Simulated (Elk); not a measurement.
BaB, 2 atoms in the cell. The structure is cubic, space group Pm-3m (No. 221). The conventional cell has a = 3.686 Å, b = 3.686 Å, c = 3.686 Å, α = 90.00°, β = 90.00°, γ = 90.00°. Around Ba (site symmetry m-3m) lie 8 B at 3.19 Å. Around B (site symmetry m-3m) lie 8 Ba at 3.19 Å. The cell was built by a generator and needn't be a form met in nature.

```yaml
Program: Elk 11.2.3 (patched build)
Task: band structure
Functional: PBE
Potentials_or_basis: APW+lo converged
rgkmax: 10
k_mesh: 6 × 6 × 6
Occupations: fermi-dirac, width 0.05 eV
Spin: no spin polarisation
Band_path: G-X-M-G-R-X
Local_orbitals_added_to_the_species_files: "[\"Ba f\"]"
tasks: "[0, 21]"
Muffin-tin_radii: Ba 2.8, B 1.8 bohr
gmaxvr: 20
lmaxapw: 10
lmaxo: 10
nrmtscf: 1.5
nxlo: 2
lorbcnd: yes
nempty: 8
epspot: 1e-06
epsengy: 1e-05
maxscl: 120
tforce: yes
```

Potentials or basis: APW+lo converged.

The run is started by

```sh
$ OMP_NUM_THREADS=2 elk
```

Hardware: 2 threads of Arm Neoverse V1 (shared host).

Task: How long does it take, and how much memory?

Result: Run time: 59 s on 2 threads of Arm Neoverse V1 (shared host), peak memory 0.27 GiB. Counts: scf iterations 17, k points 20, basis 764.
